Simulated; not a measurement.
# CH7B2N: the cost of one run

Computed with an electronic-structure code through its Python package. Level of theory: r2SCAN0/def2-SVPD.

## 1. The system

Bond lengths: B1–N2 1.496 Å, N2–B3 1.508 Å, N2–C4 1.509 Å, B1–H5 1.228 Å, B1–H6 1.225 Å, B3–H7 1.245 Å, B3–H8 1.135 Å, C4–H9 1.054 Å, C4–H10 1.113 Å, C4–H11 1.133 Å. Angles (14 of 15 angles, heavy atoms first): B1–N2–B3 107.0°, B1–N2–C4 107.8°, B3–N2–C4 108.9°, N2–B1–H5 119.1°, N2–B1–H6 120.4°, N2–B3–H7 120.2°, N2–B3–H8 123.4°, N2–C4–H9 111.6°, N2–C4–H10 105.6°, N2–C4–H11 105.2°, H5–B1–H6 109.9°, H7–B3–H8 116.4°, H9–C4–H10 114.5°, H9–C4–H11 114.1°.

The script holds or builds the structure itself.

## 2. The code

The input, ip.py:

```python
"""Vertical ionisation energy of CH7B2N."""

import dft as az


def single_point(molecule, charge=0, unpaired=0):
    calc = (
        molecule.calculation()
        .basis(gaussian="def2-SVPD")
        .functional("r2scan0")
    )
    if charge:
        calc = calc.charge(charge)
    if unpaired:
        calc = calc.spin("collinear", total=unpaired)
    return calc.run(threads=1, backend="cpu").report["free_energy_ev"]

GEOMETRY = """
B    -0.35330    1.38400    0.05020
N    -0.52900   -0.10150    0.02390
B    -0.04060   -0.62590    1.35120
C     0.34990   -0.65080   -1.07350
H    -0.38910    2.00840   -1.00620
H    -0.85500    2.05240    0.94600
H     1.14290   -0.45040    1.69630
H    -0.68780   -1.23240    2.05950
H     1.35660   -0.36550   -0.94440
H    -0.11010   -0.30470   -2.02630
H     0.18080   -1.77060   -1.05610
"""

mol = az.Crystal.molecule()
for line in GEOMETRY.strip().splitlines():
    symbol, *xyz = line.split()
    mol = mol.atom(symbol, [float(v) for v in xyz])

# delta-SCF style differences, no relaxation
parent = single_point(mol, 0, 0)
cation = single_point(mol, 1, 1)
print(f"E(N)   = {parent:.5f} eV")
print(f"E(N-1) = {cation:.5f} eV  (1 unpaired)")
print(f"vertical ionisation energy {cation - parent:.3f} eV")
```

## 3. The input behind the calls

The package turns the script's settings into the engine's input (first run):

```yaml
crystal:
  periodic: [false, false, false]
  atoms:
    - { symbol: B, position_ang: [-0.3533, 1.384, 0.0502] }
    - { symbol: "N", position_ang: [-0.529, -0.1015, 0.0239] }
    - { symbol: B, position_ang: [-0.0406, -0.6259, 1.3512] }
    - { symbol: C, position_ang: [0.3499, -0.6508, -1.0735] }
    - { symbol: H, position_ang: [-0.3891, 2.0084, -1.0062] }
    - { symbol: H, position_ang: [-0.855, 2.0524, 0.946] }
    - { symbol: H, position_ang: [1.1429, -0.4504, 1.6963] }
    - { symbol: H, position_ang: [-0.6878, -1.2324, 2.0595] }
    - { symbol: H, position_ang: [1.3566, -0.3655, -0.9444] }
    - { symbol: H, position_ang: [-0.1101, -0.3047, -2.0263] }
    - { symbol: H, position_ang: [0.1808, -1.7706, -1.0561] }
basis:
  gaussian:
    orbitals: def2-SVPD
hamiltonian:
  xc: r2scan0
```

## 4. Launch

Launch:

```console
$ python ip.py
```

Q: Estimate wall time and peak memory on 1 thread of Arm Neoverse V1, shared host.

About 24 s, with a peak of 0.4 GiB.
